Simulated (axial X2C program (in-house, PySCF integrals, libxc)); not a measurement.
# TeP: bond curves with and without spin–orbit coupling

Aim: find the lowest determinant of TeP, scan the bond at several levels and fit the constants, once spin-free and once with spin–orbit coupling.

The runs use an in-house X2C program for linear molecules on PySCF integrals; all-electron X2C, Te dyall-cv3z, P dyall-v3z.

All values are calculated.

### 1 Input

task.json reads:

```json
{"zs": [52, 15], "q": 0, "bas": ["dyall-cv3z", "dyall-v3z"], "levels": ["PBE0", "HF", "M06"], "cc": true, "r0": 2.3, "thr": -1.0, "nmax": 90, "npts": 10, "nst": 2, "ntry": 6}
```

Keys: zs atomic numbers; q charge; bas basis sets; levels methods (HF also brings MP2); cc coupled cluster on or off; r0 starting distance in Å; thr threshold in hartree for freezing inner shells (an s shell follows its p shell); nmax most natural virtual spinors; npts points asked for on the curve; nst determinants followed; ntry starts of the search.

Started as:

```
> python so2c.py task.json out
```

Spin-free means the one-electron spin-free X2C Hamiltonian; two-component (2c) means X2C with spin–orbit coupling and atomic mean-field two-electron Coulomb and Gaunt terms. Basis: Te dyall-cv3z contracted to [11s12p8d4f1g], P dyall-v3z contracted to [8s7p2d1f]; Gaussian nuclei, density fitting. Masses: Te 129.906 u, P 30.974 u.

Notation: σ, π±, δ± give the projection m of an orbital's angular momentum (0, ±1, ±2), α and β its spin, Λ and M_S the sums; ω is the projection of a spinor's total angular momentum and Ω the sum. Logs are in hartree.

The results follow Hamiltonian by Hamiltonian and level by level.

### 2 State search with PBE0

Determinants are compared with PBE0 at 2.300 Å.

Spin-free determinants:

| ΔE (eV) | state | open shells |
| --- | --- | --- |
| 0.00 | M_S = 1/2, Λ = 1 | beyond closed shells: π+α |
| 1.42 | M_S = 3/2, Λ = 1 | beyond closed shells: 2 × π+α, π+β, 2 × π-α |
| 2.32 | M_S = 3/2, Λ = 0 | beyond closed shells: σα, π+α, π-α |
| 2.46 | M_S = 1/2, Λ = 1 | beyond closed shells: π+α, 2 × π+β, 2 × π-α |
| 2.46 | M_S = 1/2, Λ = 3 | beyond closed shells: 2 × π+α, 2 × π+β, π-α |
| 2.85 | M_S = 1/2, Λ = 0 | beyond closed shells: σβ, π+α, π-α |
| 3.25 | M_S = 1/2, Λ = 2 | beyond closed shells: σα, π+α, π+β |

Two-component determinants:

```tsv
ΔE (eV)	state	open shells
0.00	Ω = 1/2	excess of +ω over −ω: ω = 1/2
0.27	Ω = 3/2	excess of +ω over −ω: ω = 3/2
1.39	Ω = 5/2	excess of +ω over −ω: ω = -1/2, 2 × ω = 3/2
1.75	Ω = 1/2	excess of +ω over −ω: 2 × ω = -1/2, ω = 3/2
2.26	Ω = 3/2	excess of +ω over −ω: ω = 3/2
2.44	Ω = 7/2	excess of +ω over −ω: ω = 1/2, 2 × ω = 3/2
2.75	Ω = 5/2	excess of +ω over −ω: 2 × ω = 1/2, ω = 3/2
```

### 3 PBE0, spin-free

State followed: M_S = 1/2, Λ = 1 (beyond closed shells: π+α). The scan is laid around 2.255 Å, a first estimate of the minimum, and this SCF restarts from the orbitals of the search.

Output at 2.255 Å:

```text
spin-free X2C-1e  PBE0
basis functions 170  fitting functions 922  grid points 5081
iter        total energy     max residual
   1      -7134.614545389     1.26e+00
   2      -7135.492768497     7.09e-02
   3      -7135.513406506     3.13e-02
   4      -7135.521210161     1.40e-02
   5      -7135.522523483     1.03e-02
   6      -7135.524115897     3.53e-03
   7      -7135.524216285     1.35e-03
   8      -7135.524234158     1.78e-04
   9      -7135.524235280     2.01e-04
  10      -7135.524236313     1.38e-04
  11      -7135.524236980     5.18e-05
  12      -7135.524236997     2.27e-05
  13      -7135.524237002     9.59e-07
converged
one-electron -10159.73221852  Coulomb 3041.66221868  exact exchange -49.36051550  xc functional -151.13506292  nuclear repulsion 183.04134125
```

Along the bond, energies from the lowest point:

```
R (Å)  E (eV)  μ (D)  HOMO (eV)  LUMO (eV)  iterations
1.962  1.2562  -0.95      -5.01      -3.24          24
2.052  0.4903  -0.84      -5.23      -3.46          20
2.120  0.1746  -0.74      -5.38      -3.62          17
2.187  0.0247  -0.62      -5.53      -3.77          15
2.255  0.0000  -0.50      -5.67      -3.92          13
2.334  0.0856  -0.35      -5.81      -4.08          17
2.413  0.2514  -0.20      -5.92      -4.21          16
2.514  0.5200  -0.04      -6.02      -4.28          16
2.638  0.8768   0.11      -6.09      -4.30          14
2.819  1.3919   0.32      -6.15      -4.27          15
```

Dipoles are positive if P is the positive end.

Outer orbitals at the reference distance:

```json
{"symmetry": "σα", "occupied": "yes", "ε (eV)": "-19.06", "atomic character": "48% Te s, 36% P s, 7% P p"}
{"symmetry": "σβ", "occupied": "yes", "ε (eV)": "-18.71", "atomic character": "53% Te s, 30% P s, 8% P p"}
{"symmetry": "σα", "occupied": "yes", "ε (eV)": "-14.74", "atomic character": "40% P s, 33% Te s, 14% Te p"}
{"symmetry": "σβ", "occupied": "yes", "ε (eV)": "-13.97", "atomic character": "45% P s, 28% Te s, 17% Te p"}
{"symmetry": "σα", "occupied": "yes", "ε (eV)": "-8.77", "atomic character": "46% P p, 40% Te p, 7% P s"}
{"symmetry": "σβ", "occupied": "yes", "ε (eV)": "-8.50", "atomic character": "46% P p, 39% Te p, 9% P s"}
{"symmetry": "π+α", "occupied": "yes", "ε (eV)": "-8.50", "atomic character": "48% P p, 48% Te p"}
{"symmetry": "π-α", "occupied": "yes", "ε (eV)": "-8.07", "atomic character": "51% Te p, 45% P p"}
{"symmetry": "π-β", "occupied": "yes", "ε (eV)": "-7.69", "atomic character": "65% Te p, 30% P p, 3% P d"}
{"symmetry": "π+β", "occupied": "yes", "ε (eV)": "-7.69", "atomic character": "65% Te p, 30% P p, 3% P d"}
{"symmetry": "π+α", "occupied": "yes", "ε (eV)": "-5.67", "atomic character": "47% Te p, 45% P p, 4% Te d"}
{"symmetry": "π-α", "occupied": "no", "ε (eV)": "-3.92", "atomic character": "48% P p, 44% Te p, 5% Te d"}
{"symmetry": "π+β", "occupied": "no", "ε (eV)": "-3.17", "atomic character": "61% P p, 30% Te p, 6% Te d"}
{"symmetry": "π-β", "occupied": "no", "ε (eV)": "-3.17", "atomic character": "61% P p, 30% Te p, 6% Te d"}
{"symmetry": "σα", "occupied": "no", "ε (eV)": "-0.38", "atomic character": "34% Te p, 25% P p, 20% Te d"}
```

PBE0 fields in the half plane through the axis: z from -2.4 to 4.5 Å across, distance from the axis 0.15 to 2.25 Å upwards; Te lies at z = 0 and P at z = 2.255 Å; the ELF is damped to zero where the density is low.

log10 density (e/bohr³). Ten even steps from '0' (-4.41 ) to '9' (1.83 ):
```
001112222222222222111000
011222333333222222221100
012233333333333333322110
112334444444444444332211
122344455544444444443221
123345556555555555443321
123445677765555665544322
223445689865556886544322
```

ELF. Ten even steps from '0' (0.00 ) to '9' (0.92 ):
```
000012344321001111100000
000135666542212334321000
001357787764334566653100
002578888776556788875310
014688765566667899997520
024787422236777569998630
025775378724771112999741
025773568653861991799741
```

Re = 2.236 Å, ωe = 490 cm⁻¹, Be = 0.1348 cm⁻¹, De = 3.08 eV, μ = -0.54 D.

### 4 HF, spin-free

Output at 2.255 Å:

```text
spin-free X2C-1e  HF
basis functions 170  fitting functions 922  grid points 5081
iter        total energy     max residual
   1      -7132.470720573     3.44e-01
   2      -7132.496400272     8.69e-03
   3      -7132.498193645     2.07e-02
   4      -7132.499747800     1.44e-02
   5      -7132.503304972     1.40e-02
   6      -7132.505934017     2.10e-02
   7      -7132.509775641     2.38e-02
   8      -7132.510612608     3.99e-03
   9      -7132.510743946     2.79e-03
  10      -7132.510771218     1.50e-03
  11      -7132.510777674     2.38e-04
  12      -7132.510778606     2.13e-04
  13      -7132.510778761     3.97e-05
  14      -7132.510778785     1.19e-05
  15      -7132.510778788     8.99e-06
  16      -7132.510778789     2.52e-06
converged
one-electron -10158.46366140  Coulomb 3040.50221974  exact exchange -197.59067838  xc functional 0.00000000  nuclear repulsion 183.04134125
```

Re = 2.360 Å, ωe = 349 cm⁻¹, Be = 0.121 cm⁻¹, De = 0.785 eV, μ = -0.05 D. ⟨S²⟩ = 1.47 against 0.75 for a pure state, so this determinant mixes spins.

### 5 M06, spin-free

The SCF at the reference distance of 2.255 Å:

```text
spin-free X2C-1e  M06
basis functions 170  fitting functions 922  grid points 5081
iter        total energy     max residual
   1      -7136.105687306     2.07e-01
   2      -7136.106623310     2.63e-02
   3      -7136.108630891     1.09e-01
   4      -7136.110763854     1.84e-02
   5      -7136.110866223     1.72e-03
   6      -7136.110888938     3.31e-03
   7      -7136.110898941     8.53e-04
   8      -7136.110907238     1.07e-03
   9      -7136.110907730     1.53e-04
  10      -7136.110908099     1.53e-05
  11      -7136.110908101     1.30e-05
converged
one-electron -10159.45697441  Coulomb 3041.40429677  exact exchange -53.31454013  xc functional -147.78503157  nuclear repulsion 183.04134125
```

Re = 2.241 Å, ωe = 493 cm⁻¹, ωexe = 1.9 cm⁻¹, Be = 0.1342 cm⁻¹, De = 3.30 eV, μ = -0.83 D.

### 6 Correlated methods, spin-free

Correlated methods: 11 electrons correlated (frozen shells, counted by type: Te 4 s, 3 p, 2 d; P 2 s, 1 p), 217 virtual spinors in MP2, 90 natural virtuals in coupled cluster.

Output of the correlated part at 2.255 Å:

```text
correlated 11  virtual 217  natural virtual 90  E(MP2) -0.226759910  MP2 remainder -0.006621814
iter   CCSD correlation   residual
   1     -0.240523242   1.44e-01
   2     -0.250541096   7.72e-02
   3     -0.254957627   5.33e-02
   4     -0.259457718   3.91e-02
   5     -0.261120433   1.68e-02
   6     -0.261536076   6.91e-03
   7     -0.261736630   2.98e-03
   8     -0.261699234   1.36e-03
   9     -0.261710805   6.23e-04
  10     -0.261704617   3.05e-04
  11     -0.261705586   1.58e-04
  12     -0.261706843   7.26e-05
  13     -0.261707090   3.39e-05
  14     -0.261707874   1.44e-05
  15     -0.261708124   6.25e-06
  16     -0.261708336   3.03e-06
  17     -0.261708426   1.51e-06
  18     -0.261708472   8.58e-07
  19     -0.261708509   4.75e-07
  20     -0.261708525   2.29e-07
(T) -0.016779129  T1 0.1078  D1 0.2523  max T2 0.133
```

T1 in the output is the amplitude norm over the root of the electron number; divide by √2 for the Lee–Taylor value.

MP2: No constants are quoted: the reference is strongly spin-contaminated.

CCSD: Re = 2.247 Å, ωe = 457 cm⁻¹, ωexe = 2.76 cm⁻¹, Be = 0.1335 cm⁻¹, De = 2.39 eV. T1 at Re = 0.076 (Lee–Taylor, the printed value over √2).

CCSD(T): Re = 2.246 Å, ωe = 476 cm⁻¹, ωexe = 2.45 cm⁻¹, Be = 0.1336 cm⁻¹, De = 2.66 eV. T1 at Re = 0.076 (Lee–Taylor, the printed value over √2).

### 7 A higher determinant, spin-free

State: M_S = 3/2, Λ = 1 (beyond closed shells: 2 × π+α, π+β, 2 × π-α).

Output at the reference distance:

```text
spin-free X2C-1e  PBE0
basis functions 170  fitting functions 922  grid points 5081
iter        total energy     max residual
   1      -7134.544886785     1.25e+00
   2      -7135.433482890     7.15e-02
   3      -7135.461334668     1.85e-02
   4      -7135.463927344     1.12e-02
   5      -7135.465451670     1.84e-03
   6      -7135.465472115     1.89e-03
   7      -7135.465514310     3.14e-04
   8      -7135.465515344     1.36e-04
   9      -7135.465515607     1.85e-05
  10      -7135.465515613     8.28e-06
converged
one-electron -10159.37503239  Coulomb 3041.43352007  exact exchange -49.38817138  xc functional -151.17717317  nuclear repulsion 183.04134125
```

```
R (Å)  E above the lowest PBE0 point (eV)
1.962                               4.267
2.052                               3.022
2.120                               2.373
2.187                               1.912
2.255                               1.598
2.334                               1.375
2.413                               1.269
2.514                               1.258
2.638                               1.374
```

No constants are quoted: too few points lie around the minimum for a second fit to confirm the first.

### 8 The spin-free curves together

Energy (eV) of the followed determinant, spin-free, from each level's lowest point:

```
R (Å)   PBE0     HF  MP2 (spin-contaminated)   CCSD  CCSD(T)    M06
1.962  1.256  1.626                    0.864    n/a      n/a  1.303
2.052  0.490  0.829                    0.252  0.524    0.542  0.520
2.120  0.175  0.452                    0.076  0.198    0.205  0.192
2.187  0.025  0.209                    0.004  0.038    0.039  0.033
2.255  0.000  0.067                    0.000  0.000    0.000  0.000
2.334  0.086  0.000                    0.057  0.061    0.069  0.081
2.413  0.251  0.011                    0.161  0.192    0.216  0.253
2.514  0.520  0.103                    0.343  0.414    0.465  0.541
2.638  0.877  0.285                    0.621    n/a      n/a  0.916
2.819  1.392  0.544                    1.118    n/a      n/a  1.437
```

[end of part 1 of 2]

Time and hardware: 13 timed runs behind this (inputs of 2 atoms) took 4.6 to 45 s of wall time each (median 10 s), on one thread of Arm Neoverse V1. The hosts were shared with other jobs, which can slow a run.
